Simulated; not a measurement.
**Co3N: a trial structure relaxed**

Where does Co3N go from the start given, Li3N type (P6/mmm, No. 191)?

Program: an electronic-structure code. Level of theory: DFT PBE, scalar-relativistic, plane waves, PAW. These are calculated values, not measurements.

1 further run of the same task is left out (it didn't finish).

**1. The system as given**

It takes space group P6/mmm (No. 191, hexagonal). The conventional cell has a = 3.498 Å, b = 3.498 Å, c = 3.691 Å, α = 90.00°, β = 90.00°, γ = 120.00°. Around Co (site symmetry 6/mmm) lie 2 N at 1.85 Å. Co (site symmetry -6m2) has 3 N at 2.02 Å and 3 Co at 2.02 Å as nearest neighbours. Around N (site symmetry 6/mmm) lie 8 Co at 1.85 to 2.02 Å.

Coordinates:

```
CELL_PARAMETERS angstrom
3.49762 0.00000 0.00000
-1.74881 3.02903 0.00000
0.00000 0.00000 3.69137
ATOMIC_POSITIONS crystal
Co 0.00000 0.00000 0.50000
Co 0.33333 0.66667 0.00000
Co 0.66667 0.33333 0.00000
N 0.00000 0.00000 0.00000
```

**2. Probe: one point at the start**

input.yaml reads:

```yaml
crystal:
  lattice:
    - [3.4976180834, 0.0, 0.0]
    - [-1.7488090417, 3.0290261131, 0.0]
    - [0.0, 0.0, 3.6913729355]
  atoms:
    - { symbol: Co, position: [0.0, 0.0, 0.5], spin: 3.0 }
    - { symbol: Co, position: [0.3333333333, 0.6666666667, 0.0], spin: 3.0 }
    - { symbol: Co, position: [0.6666666667, 0.3333333333, 0.0], spin: 3.0 }
    - { symbol: "N", position: [0.0, 0.0, 0.0] }
basis:
  ecutwfc: 420
kpoints:
  mp_grid: { grid: [6, 6, 6] }
hamiltonian:
  xc: pbe
scf:
  occupations: { method: gaussian, width: 0.1 }
  lower_state_search: "off"
output:
  forces: true
  stress: true
  eigenvalues: true
  populations: true
magnetization:
  spin_polarized: true
```

Launch:

```console
> dft run input.yaml --threads 1 --pin off --max-ram 2560MiB --backend cpu --events-out ev --progress --plain --runs-dir out
```

Output, cut to the lines that bear on the results:

```text
Warning: RAYON_NUM_THREADS=1 ignored (pool sized by the plan → 1); use --threads N
[...]
Pseudopotentials: kind: paw
Pseudopotential: Co, paw, valence charge 17, recommended cutoff 420 eV (normal), Co.paw
Pseudopotential: N, paw, valence charge 5, recommended cutoff 420 eV (normal), N.paw
Functional definition: PBE
[...]
Crystal: 4 atoms, lattice volume = 39.108 Å³
Basis set: ecut = 420 eV, 763 PW (Γ), exchange–correlation on 48×48×50 points (8 copies of the dense FFT grid, shifted against one another)
Bands: 39, of which v1, the nominal top of the filled ones, is band 28 counted from 1 (27 counted from 0)
Symmetry: 24 space group operations
Space group: P6/mmm (ITA 191), of the structure as read, at distance tolerance 3.4e-5 Å
Magnetic group: BNS 191.233 (UNI 1463), of the structure as read, at distance tolerance 3.4e-5 Å
k-points: 28 of 216
[...]
Starting moments: Σ|m| = 9 μB on 3 of 4 sites
[...]
SCF iter   1: F=—  HF=-15759.463212 eV  |F-HF|=—  |Δ(HF+E_count)|=         —  Δρ=2.60e-1 (↑6.38e-2 ↓2.60e-1)  dr2=2.07e1  dr2_m=7.44e0  M=5.365 μB ∫|m|=5.559 μB  β_m=0.30  ethr=3.10e-3  ⟨swp⟩=6.1  Hψ=7686  notcnv=0  defer=1
[...]
spin=Collinear: Kerker preconditioning applied to the charge; magnetization (m = ρ↑ − ρ↓) channel mixes plain (no charge-response kernel on spin).
[...]
spin-set hold released at iteration 3 (the charge has settled, or the pull on large starting moments outlasts its swing): the magnetisation degrees of freedom join the quasi-Newton model from the next iteration; the mixer history was flushed
[...]
SCF iter  17: F=-15758.768870 eV  HF=-15758.768870 eV  |F-HF|=3.29e-8  |Δ(HF+E_count)|=   4.13e-8  Δρ=1.07e-5 (↑1.34e-6 ↓1.07e-5)  dr2=4.00e-8  dr2_m=9.21e-9  M=4.796 μB ∫|m|=5.008 μB  ethr=1.79e-10  ⟨swp⟩=8.8  Hψ=8754  notcnv=0
[...]
SCF converged after 17 iterations
Magnetization: 4.7965 μB (30.3982 up, 25.6018 down)
Absolute magnetization: 5.0083 μB (∫|ρ↑−ρ↓|, with the PAW one-centre terms)
Spin contamination: 0.0373 ħ² per cell (⟨S²⟩ above its minimum at these occupations)
Per-site moments (μB) at R_I (Å): [(1.451446597008913, 0.761345667946875), (1.5297280525212558, 0.8329821810832827), (1.5297280525212567, 0.8329821810832827), (0.1264792622632355, 0.761345667946875)]
Free energy (F): -15758.768870 eV
[...]
E sigma→0 (E₀):  -15758.756593 eV
Entropy (-TS):   -0.024554 eV (-6.139 meV/atom)
Fermi energy:    17.988263 eV
[...]
--- Forces (eV/Å), atoms counted from 1 ---
  atom   1  Co     0.00000000     0.00000000     0.00000000
  atom   2  Co    -0.00000000     0.00000000    -0.00000000
  atom   3  Co     0.00000000    -0.00000000     0.00000000
  atom   4  N     -0.00000000    -0.00000000     0.00000000
[...]
--- Stress (GPa, compression-positive) ---
       55.811431      -0.000000      -0.000000
       -0.000000      55.811431      -0.000000
       -0.000000      -0.000000       4.445855
  P = ⅓ Tr σ = 38.6896 GPa (386.896 kbar)
--- Band table (eV; the first three rows and the last of 56) ---
[...]
--- Löwdin populations: 4 sites ---
  site symbol       q [e]    m [muB]
     0     Co     16.5617     1.5698
     1     Co     16.4917     1.5491
     2     Co     16.4917     1.5491
     3      N      5.9339     0.2196
  spilling = 0.009302 (of n_electrons = 56.000000)
```

Wall time 8.7 s (1 thread of Arm Neoverse V1, shared host); peak memory 0.34 GiB.

By site:

| atom | moment in the atom's sphere (μB) | Löwdin electrons |
| --- | --- | --- |
| Co1 | 1.45 | 16.56 |
| Co2 | 1.53 | 16.49 |
| Co3 | 1.53 | 16.49 |
| N4 | 0.13 | 5.93 |

The Löwdin counts miss 0.52 of the 56 electrons, which the atomic orbitals do not span, so they are no charges.

Read-out: pressure 38.7 GPa, largest force 0.00 eV/Å, gap on this mesh none (metal). With stress or forces this large, a rough relaxation on a coarse mesh goes ahead of the careful one.

**3. Rough relaxation on the coarse mesh**

input.yaml reads:

```yaml
crystal:
  lattice:
    - [3.4976180834, 0.0, 0.0]
    - [-1.7488090417, 3.0290261131, 0.0]
    - [0.0, 0.0, 3.6913729355]
  atoms:
    - { symbol: Co, position: [0.0, 0.0, 0.5], spin: 1.6 }
    - { symbol: Co, position: [0.3333333333, 0.6666666667, 0.0], spin: 1.68 }
    - { symbol: Co, position: [0.6666666667, 0.3333333333, 0.0], spin: 1.68 }
    - { symbol: "N", position: [0.0, 0.0, 0.0], spin: 0.14 }
basis:
  ecutwfc: 420
kpoints:
  mp_grid: { grid: [6, 6, 6] }
hamiltonian:
  xc: pbe
scf:
  occupations: { method: gaussian, width: 0.1 }
  lower_state_search: "off"
output:
  forces: true
  stress: true
  eigenvalues: true
  populations: true
magnetization:
  spin_polarized: true
relax:
  adjacent_minimum: "off"
  f_tol: 0.04
  max_steps: 70
  cell: { stress_tol: 0.4 }
```

Launch:

```console
> dft run input.yaml --threads 1 --pin off --max-ram 2560MiB --backend cpu --events-out ev --progress --plain --runs-dir out
```

Output:

```text
Warning: RAYON_NUM_THREADS=1 ignored (pool sized by the plan → 1); use --threads N
Engine: dft, aarch64-unknown-linux-gnu
[... 4 set-up lines as earlier in the session ...]
  parameter kappa = 0.804
  parameter beta = 0.06672455060314922
  exchange = pbe_x(kappa = kappa, mu = beta*pi^2/3)
  correlation = pbe_c(beta = beta)
Crystal: 4 atoms, lattice volume = 39.108 Å³
Basis set: ecut = 420 eV, 763 PW (Γ), exchange–correlation on 48×48×50 points (8 copies of the dense FFT grid, shifted against one another)
Bands: 37, of which v1, the nominal top of the filled ones, is band 28 counted from 1 (27 counted from 0)
[... 2 set-up lines as earlier in the session ...]
Magnetic group: BNS 191.233 (UNI 1463), of the structure as read, at distance tolerance 3.4e-5 Å
k-points: 28 of 216
Non-local potential: Co, projectors of the file, l = 0: 3, l = 1: 2, l = 2: 3, l = 3: 1
Non-local potential: N, projectors of the file, l = 0: 2, l = 1: 2, l = 2: 1
PAW form: soft (Blöchl's): semilocal exchange-correlation on the pseudo side does not see the compensation charge
PAW one-centre angular grid: Co, 590 points (default); XC on 64 Gauss nodes
PAW one-centre angular grid: N, 110 points (default); XC on 64 Gauss nodes
Initial density: superposition of atomic densities (chi_scale 0.1, normalization cell, long waves kept (reshape's long-wave potential 0.01 eV rms))
Starting moments: Σ|m| = 5.1 μB on 4 of 4 sites
Initial wavefunctions: pseudopotential atomic-orbital guess
Functional: x = pbe(κ = 0.804, μ = 0.2195149727645171), c = pbe(β = 0.06672455060314922)
SCF iter   1: F=—  HF=-15760.501596 eV  |F-HF|=—  |Δ(HF+E_count)|=         —  Δρ=1.89e-1 (↑8.73e-2 ↓1.89e-1)  dr2=2.30e1  dr2_m=1.50e0  M=3.806 μB ∫|m|=3.871 μB  β_m=0.30  ethr=3.10e-3  ⟨swp⟩=5.9  Hψ=6996  notcnv=0  defer=7
preconditioner: auto → Kerker (q_TF=auto, 2.897 Å⁻¹)  [metal: Δε(μ)=0.010 eV  Ē_g=9.788 eV  σ=0.100 eV  W_gap=0.06  n_scr=20 (ndim 8)  ℏωp=33.6 eV  f_vac=0.000  D(μ)=7.20/eV (n_scr^D=144)]
spin=Collinear: Kerker preconditioning applied to the charge; magnetization (m = ρ↑ − ρ↓) channel mixes plain (no charge-response kernel on spin).
SCF iter   2: F=—  HF=-15761.097235 eV  |F-HF|=—  |Δ(HF+E_count)|=   5.96e-1  Δρ=2.72e-1 (↑1.11e-1 ↓2.72e-1)  dr2=4.10e1  dr2_m=2.98e0  M=3.702 μB ∫|m|=3.759 μB  β_m=0.30  ethr=3.10e-3  ⟨swp⟩=3.1  Hψ=4716  notcnv=0  defer=132
SCF iter   3: F=—  HF=-15758.947119 eV  |F-HF|=—  |Δ(HF+E_count)|=    2.15e0  Δρ=6.95e-2 (↑3.40e-2 ↓6.95e-2)  dr2=3.62e0  dr2_m=2.44e-1  M=4.006 μB ∫|m|=4.105 μB  β_m=0.30  ethr=3.10e-3  ⟨swp⟩=2.9  Hψ=4517  notcnv=0  defer=151
SCF iter   4: F=—  HF=-15758.787851 eV  |F-HF|=—  |Δ(HF+E_count)|=   1.59e-1  Δρ=2.42e-2 (↑1.96e-2 ↓2.42e-2)  dr2=2.42e-1  dr2_m=9.55e-2  M=4.175 μB ∫|m|=4.287 μB  β_m=0.30  ethr=3.10e-3  ⟨swp⟩=2.0  Hψ=2815  notcnv=0  defer=138
SCF iter   5: F=—  HF=-15758.769625 eV  |F-HF|=—  |Δ(HF+E_count)|=   1.82e-2  Δρ=5.67e-2 (↑1.87e-2 ↓5.67e-2)  dr2=1.54e0  dr2_m=2.25e-1  M=4.322 μB ∫|m|=4.449 μB  β_m=0.30  ethr=4.32e-4  ⟨swp⟩=2.2  Hψ=3169  notcnv=0  defer=138
SCF iter   6: F=—  HF=-15758.737977 eV  |F-HF|=—  |Δ(HF+E_count)|=   3.16e-2  Δρ=2.03e-2 (↑1.21e-2 ↓2.03e-2)  dr2=2.77e-2  dr2_m=8.63e-2  M=4.377 μB ∫|m|=4.514 μB  β_m=1.00  ethr=4.32e-4  ⟨swp⟩=2.0  Hψ=2811  notcnv=0  defer=141
SCF iter   7: F=—  HF=-15758.733072 eV  |F-HF|=—  |Δ(HF+E_count)|=   4.90e-3  Δρ=5.36e-3 (↑3.32e-3 ↓5.36e-3)  dr2=3.37e-3  dr2_m=5.81e-3  M=4.412 μB ∫|m|=4.586 μB  β_m=1.00  ethr=4.95e-5  ⟨swp⟩=2.0  Hψ=3760  notcnv=0  defer=141
SCF iter   8: F=—  HF=-15758.740509 eV  |F-HF|=—  |Δ(HF+E_count)|=   7.44e-3  Δρ=4.89e-3 (↑2.26e-3 ↓4.89e-3)  dr2=5.86e-3  dr2_m=3.06e-3  M=4.456 μB ∫|m|=4.640 μB  β_m=0.30  ethr=6.02e-6  ⟨swp⟩=2.4  Hψ=3257  notcnv=0  defer=141
Mixer restart at iter 8: flushing history
spin-set hold released at iteration 8 (site moments contracting): the magnetisation degrees of freedom join the quasi-Newton model from the next iteration; the mixer history was flushed
SCF iter   9: F=—  HF=-15758.751049 eV  |F-HF|=—  |Δ(HF+E_count)|=   1.05e-2  Δρ=9.43e-3 (↑4.13e-3 ↓9.43e-3)  dr2=3.31e-2  dr2_m=9.49e-3  M=4.503 μB ∫|m|=4.690 μB  β_m=0.47  ethr=6.02e-6  ⟨swp⟩=2.0  Hψ=3044  notcnv=0  defer=141
SCF iter  10: F=—  HF=-15758.775427 eV  |F-HF|=—  |Δ(HF+E_count)|=   2.44e-2  Δρ=3.22e-2 (↑8.85e-3 ↓3.22e-2)  dr2=5.24e-1  dr2_m=5.75e-2  M=4.530 μB ∫|m|=4.716 μB  β_m=0.06  ethr=6.02e-6  ⟨swp⟩=2.4  Hψ=3835  notcnv=0  defer=141  recentre
SCF iter  11: F=—  HF=-15758.756772 eV  |F-HF|=—  |Δ(HF+E_count)|=   1.87e-2  Δρ=5.00e-3 (↑4.41e-3 ↓5.00e-3)  dr2=6.14e-4  dr2_m=7.55e-3  M=4.551 μB ∫|m|=4.739 μB  β_m=0.40  ethr=6.02e-6  ⟨swp⟩=2.0  Hψ=4250  notcnv=0  defer=142
SCF iter  12: F=—  HF=-15758.765524 eV  |F-HF|=—  |Δ(HF+E_count)|=   8.75e-3  Δρ=6.63e-3 (↑5.19e-3 ↓6.63e-3)  dr2=4.08e-3  dr2_m=1.14e-2  M=4.665 μB ∫|m|=4.860 μB  β_m=0.51  ethr=1.10e-6  ⟨swp⟩=2.1  Hψ=3604  notcnv=0  defer=142
SCF iter  13: F=—  HF=-15758.768363 eV  |F-HF|=—  |Δ(HF+E_count)|=   2.84e-3  Δρ=7.77e-3 (↑2.67e-3 ↓7.77e-3)  dr2=1.79e-2  dr2_m=7.43e-3  M=4.741 μB ∫|m|=4.943 μB  β_m=0.55  ethr=1.10e-6  ⟨swp⟩=2.0  Hψ=3388  notcnv=0  defer=142
SCF iter  14: F=—  HF=-15758.768911 eV  |F-HF|=—  |Δ(HF+E_count)|=   5.48e-4  Δρ=2.48e-3 (↑5.00e-4 ↓2.48e-3)  dr2=3.20e-3  dr2_m=3.96e-4  M=4.792 μB ∫|m|=5.001 μB  β_m=0.74  ethr=1.10e-6  ⟨swp⟩=2.1  Hψ=3392  notcnv=0  defer=142
SCF iter  15: F=—  HF=-15758.768943 eV  |F-HF|=—  |Δ(HF+E_count)|=   3.16e-5  Δρ=4.21e-4 (↑3.79e-4 ↓4.21e-4)  dr2=1.03e-4  dr2_m=3.58e-5  M=4.801 μB ∫|m|=5.012 μB  β_m=0.73  ethr=1.10e-6  ⟨swp⟩=1.6  Hψ=2229  notcnv=0  defer=142
SCF iter  16: F=—  HF=-15758.768948 eV  |F-HF|=—  |Δ(HF+E_count)|=   5.17e-6  Δρ=2.47e-4 (↑5.15e-5 ↓2.47e-4)  dr2=1.90e-5  dr2_m=4.50e-6  M=4.796 μB ∫|m|=5.007 μB  β_m=0.79  ethr=1.85e-7  ⟨swp⟩=1.7  Hψ=2316  notcnv=0  defer=142
SCF iter  17: F=—  HF=-15758.768872 eV  |F-HF|=—  |Δ(HF+E_count)|=   7.59e-5  Δρ=3.75e-4 (↑7.82e-5 ↓3.75e-4)  dr2=6.11e-5  dr2_m=8.73e-6  M=4.796 μB ∫|m|=5.007 μB  β_m=0.79  ethr=3.38e-8  ⟨swp⟩=2.0  Hψ=2751  notcnv=0  defer=142
SCF iter  18: F=—  HF=-15758.768870 eV  |F-HF|=—  |Δ(HF+E_count)|=   1.96e-6  Δρ=1.31e-4 (↑2.35e-5 ↓1.31e-4)  dr2=7.04e-6  dr2_m=1.17e-6  M=4.797 μB ∫|m|=5.008 μB  β_m=0.89  ethr=3.38e-8  ⟨swp⟩=1.2  Hψ=1948  notcnv=0  defer=142
SCF iter  19: F=—  HF=-15758.768870 eV  |F-HF|=—  |Δ(HF+E_count)|=   1.32e-7  Δρ=7.01e-5 (↑9.37e-6 ↓7.01e-5)  dr2=2.17e-6  dr2_m=3.43e-7  M=4.796 μB ∫|m|=5.008 μB  β_m=0.83  ethr=1.26e-8  ⟨swp⟩=1.1  Hψ=1935  notcnv=0  defer=142
SCF iter  20: F=—  HF=-15758.768870 eV  |F-HF|=—  |Δ(HF+E_count)|=   3.74e-8  Δρ=4.26e-5 (↑7.34e-6 ↓4.26e-5)  dr2=8.45e-7  dr2_m=1.16e-7  M=4.796 μB ∫|m|=5.008 μB  β_m=0.88  ethr=3.87e-9  ⟨swp⟩=1.0  Hψ=1929  notcnv=0  defer=142
SCF iter  21: F=-15758.768870 eV  HF=-15758.768870 eV  |F-HF|=4.41e-9  |Δ(HF+E_count)|=   2.66e-8  Δρ=2.33e-6 (↑1.79e-6 ↓2.33e-6)  dr2=4.85e-9  dr2_m=2.10e-10  M=4.796 μB ∫|m|=5.008 μB  ethr=1.79e-10  ⟨swp⟩=8.0  Hψ=7420  notcnv=0
SCF 1 converged in 21 iterations: F = -15758.768870 eV  dr2 = 4.85e-9
relax step   1: F+E_penalty+E_count = -15758.76886990 eV  Δ(F+E_penalty+E_count) = +0.000e0 eV  max|allowed force component| = 2.024e-17 eV/Å  Δτ_max = 0.0000 Å  P = +38.689 GPa  Ω = 39.108 Å³  (21 SCF iters, dr2 threshold 1.00e-7 eV, accepted)
[... from here on, the SCF cycles and remarks between the steps are left out ...]
relax step   2: F+E_penalty+E_count = -15759.46132566 eV  Δ(F+E_penalty+E_count) = -6.925e-1 eV  max|allowed force component| = 6.534e-17 eV/Å  Δτ_max = 0.0000 Å  P = +15.950 GPa  Ω = 41.909 Å³  energy of the carried Pulay correction = -7.229e-3 eV  (16 SCF iters, dr2 threshold 4.00e-7 eV, accepted)
relax step   3: F+E_penalty+E_count = -15759.74063093 eV  Δ(F+E_penalty+E_count) = -2.793e-1 eV  max|allowed force component| = 3.874e-17 eV/Å  Δτ_max = 0.0000 Å  P = +3.388 GPa  Ω = 43.992 Å³  energy of the carried Pulay correction = -1.214e-2 eV  (12 SCF iters, dr2 threshold 4.00e-7 eV, accepted)
relax step   4: F+E_penalty+E_count = -15759.76994581 eV  Δ(F+E_penalty+E_count) = -2.931e-2 eV  max|allowed force component| = 1.995e-17 eV/Å  Δτ_max = 0.0000 Å  P = +0.148 GPa  Ω = 44.690 Å³  energy of the carried Pulay correction = -1.363e-2 eV  (12 SCF iters, dr2 threshold 4.00e-7 eV, accepted)
relax step   5: F+E_penalty+E_count = -15759.77026185 eV  Δ(F+E_penalty+E_count) = -3.160e-4 eV  max|allowed force component| = 5.782e-18 eV/Å  Δτ_max = 0.0000 Å  P = -0.040 GPa  Ω = 44.723 Å³  energy of the carried Pulay correction = -1.373e-2 eV  (10 SCF iters, dr2 threshold 4.00e-7 eV, accepted)
relax step   6: F+E_penalty+E_count = -15759.82304534 eV  Δ(F+E_penalty+E_count) = -5.278e-2 eV  max|allowed force component| = 1.908e-17 eV/Å  Δτ_max = 0.0000 Å  P = +2.140 GPa  Ω = 44.723 Å³  stress off target by 2.95e0 GPa  SCF on the basis re-selected at this cell (its energy is not comparable with the rows above)  (11 SCF iters)
relax step   7: F+E_penalty+E_count = -15759.82818880 eV  Δ(F+E_penalty+E_count) = -5.143e-3 eV  max|allowed force component| = 3.267e-17 eV/Å  Δτ_max = 0.0000 Å  P = +0.437 GPa  Ω = 45.226 Å³  energy of the carried Pulay correction = -1.055e-3 eV  (9 SCF iters, dr2 threshold 4.00e-7 eV, accepted)
relax step   8: F+E_penalty+E_count = -15759.82821037 eV  Δ(F+E_penalty+E_count) = -2.157e-5 eV  max|allowed force component| = 3.180e-17 eV/Å  Δτ_max = 0.0000 Å  P = +0.026 GPa  Ω = 45.356 Å³  energy of the carried Pulay correction = -1.350e-3 eV  (8 SCF iters, dr2 threshold 4.00e-7 eV, accepted)
relax step   9: F+E_penalty+E_count = -15759.82959435 eV  Δ(F+E_penalty+E_count) = -1.384e-3 eV  max|allowed force component| = 3.643e-17 eV/Å  Δτ_max = 0.0000 Å  P = +0.001 GPa  Ω = 45.356 Å³  stress off target by 8.07e-2 GPa  SCF on the basis re-selected at this cell (its energy is not comparable with the rows above)  (7 SCF iters)
basis re-selected at this cell: Δ(F+E_penalty+E_count) = -1.384e-3 eV, ΔP = -0.026 GPa vs the last step (what re-selecting the basis moved, of the pressure what is left beyond the Pulay correction that the steps carried, after the strain that the cell walked since its last selection, with what the two solves' SCF thresholds leave and, on support functions, any second-order correction that the steps lacked; it is no measure of the basis error at this ecutwfc). This SCF's stress stands 8.07e-2 GPa from its target on what of the cell is left free (relax.cell.stress_tol is 4.00e-1 GPa) and its largest allowed force component is 3.64e-17 eV/Å (relax.f_tol is 4.00e-2 eV/Å): within both
SCF converged after 7 iterations
Magnetization: 5.2940 μB (30.6470 up, 25.3530 down)
Absolute magnetization: 5.5788 μB (∫|ρ↑−ρ↓|, with the PAW one-centre terms)
Spin contamination: 0.0559 ħ² per cell (⟨S²⟩ above its minimum at these occupations)
Per-site moments (μB) at R_I (Å): [(1.428207386290589, 0.7369846258782217), (1.801812263597773, 0.9117663823847499), (1.8018122635977736, 0.9117663823847499), (0.1350593400467397, 0.7369846258782217)]
Free energy (F): -15759.829594 eV
Harris-Foulkes:  -15759.829594 eV  (|F-HF|=1.70e-9)
Internal energy: -15759.797181 eV  (E = F + TS)
E sigma→0 (E₀):  -15759.813388 eV
Entropy (-TS):   -0.032413 eV (-8.103 meV/atom)
Fermi energy:    14.956391 eV
--- Per-component energies (eV) ---
  E_band       = -913.662124
  E_kinetic    = 1483.066403
  E_local      = -10167.693235  (includes V_loc(G=0)·N_el)
  E_nonlocal   = 1428.140905
  E_hartree    = 4264.364314
  E_xc         = -531.509500
  E_vxc        = -684.558556  (∫ρ·V_xc dr)
  E_paw        = -4682.743000  (= ΣΔE_a)
  E_vpaw       = -1501.342917  (= ΣTr[D̂ρ^β])
  E_aug_tail   = 0.000249  (compensation charges beyond the density's cutoff)
  E_ewald      = -7553.423318
  E_smearing   = -0.032413  (= −TS)
  E_closure    = 0.000000  (closes the sum)
  Σ components = -15759.829594   (vs F -15759.829594, Δ=0.00e0)
--- Forces (eV/Å), atoms counted from 1 ---
  atom   1  Co    -0.00000000    -0.00000000     0.00000000
  atom   2  Co     0.00000000    -0.00000000     0.00000000
  atom   3  Co    -0.00000000     0.00000000    -0.00000000
  atom   4  N     -0.00000000    -0.00000000     0.00000000
  max |Σ_I F_I| component: 6.94e-18 eV/Å
--- Stress (GPa, compression-positive) ---
        0.041693       0.000000       0.000000
        0.000000       0.041693      -0.000000
        0.000000      -0.000000      -0.080727
  P = ⅓ Tr σ = 0.0009 GPa (0.009 kbar)
--- Band table (eV; the first three rows and the last of 56) ---
  k-point 0 ↑: bands = ["-81.4934", "-81.3728", "-81.2234", "-45.0658", "-44.9966", "-44.9966", "-44.6342", "-44.6342", "-44.6191", "-44.5335", "-44.2305", "-44.2305", "-2.1517", "8.3342", "8.3342", "9.4135", "10.3180", "11.5935", "11.5935", "11.6239", "11.6239", "11.7457", "11.7457", "11.7599", "12.7802", "12.7802", "13.1240", "13.4731", "13.4731", "15.4334", "15.4334", "15.6070", "21.4784", "21.4784", "21.6633", "22.7268", "24.6204"]
[... 3 lines left out ...]
--- Relaxed structure (7 steps of the walk, 7 accepted, 2 SCFs on fresh bases) ---
  F+E_penalty+E_count = -15759.82959435 eV   max|allowed force component| = 3.643e-17 eV/Å   (the final SCF, on the basis selected at the relaxed cell)
  cell:  # Å, volume = 45.3561 Å³
    - [3.828425936784632, -1.0418800745980419e-33, -4.0503406427382365e-18]
    - [-1.914212968392316, 3.3155141177627283, 2.025170321369118e-18]
    - [-4.2747142401781745e-18, -3.4907819102073105e-34, 3.573258792136832]
  atoms:
    - { symbol: Co, position: [-9.62964972193618e-35, 3.791767730567628e-35, 0.5] }
    - { symbol: Co, position: [0.3333333333333333, 0.6666666666666667, 2.2408855949241186e-34] }
    - { symbol: Co, position: [0.6666666666666667, 0.3333333333333333, -1.925929944387236e-34] }
    - { symbol: N, position: [4.3925614217895235e-34, 1.524986061071085e-34, 7.418412301374843e-68] }
--- Löwdin populations: 4 sites ---
  site symbol       q [e]    m [muB]
     0     Co     16.5406     1.5598
     1     Co     16.4812     1.8045
     2     Co     16.4812     1.8045
     3      N      5.9599     0.2436
  spilling = 0.009591 (of n_electrons = 56.000000)
```

Wall time 57 s (1 thread of Arm Neoverse V1, shared host); peak memory 0.37 GiB.

Step by step:

| step | energy from step 1 (eV/cell) | largest force component (eV/Å) | pressure (GPa) | volume (Å³) |
| --- | --- | --- | --- | --- |
| 1 | 0.0000 | 0.0000 | 38.69 | 39.11 |
| 2 | -0.6925 | 0.0000 | 15.95 | 41.91 |
| 3 | -0.9718 | 0.0000 | 3.39 | 43.99 |
| 4 | -1.0011 | 0.0000 | 0.15 | 44.69 |
| 5 | -1.0014 | 0.0000 | -0.04 | 44.72 |
| 6 | -1.0542 | 0.0000 | 2.14 | 44.72 |
| 7 | -1.0593 | 0.0000 | 0.44 | 45.23 |
| 8 | -1.0593 | 0.0000 | 0.03 | 45.36 |
| 9 | -1.0607 | 0.0000 | 0.00 | 45.36 |

Step 1 is the start. Steps 6, 9 each repeat the geometry before them on a plane-wave basis chosen anew, so the energy can jump there without any move.

|  | before | after | change |
| --- | --- | --- | --- |
| a (Å) | 3.498 | 3.828 | +9.5 % |
| b (Å) | 3.498 | 3.828 | +9.5 % |
| c (Å) | 3.691 | 3.573 | -3.2 % |
| volume (Å³/atom) | 9.78 | 11.34 | +16.0 % |
| shortest distance (Å) | 1.846 | 1.787 | -3.2 % |
| space group (0.01 Å) | P6/mmm | P6/mmm | same |

Forces and stress were held to the start's 24 operations: a distortion of lower symmetry was not tested.

By site:

| atom | moment in the atom's sphere (μB) | Löwdin electrons |
| --- | --- | --- |
| Co1 | 1.43 | 16.54 |
| Co2 | 1.80 | 16.48 |
| Co3 | 1.80 | 16.48 |
| N4 | 0.14 | 5.96 |

The Löwdin counts miss 0.54 of the 56 electrons, which the atomic orbitals do not span, so they are no charges.

(Continued in part 2 of 2.)
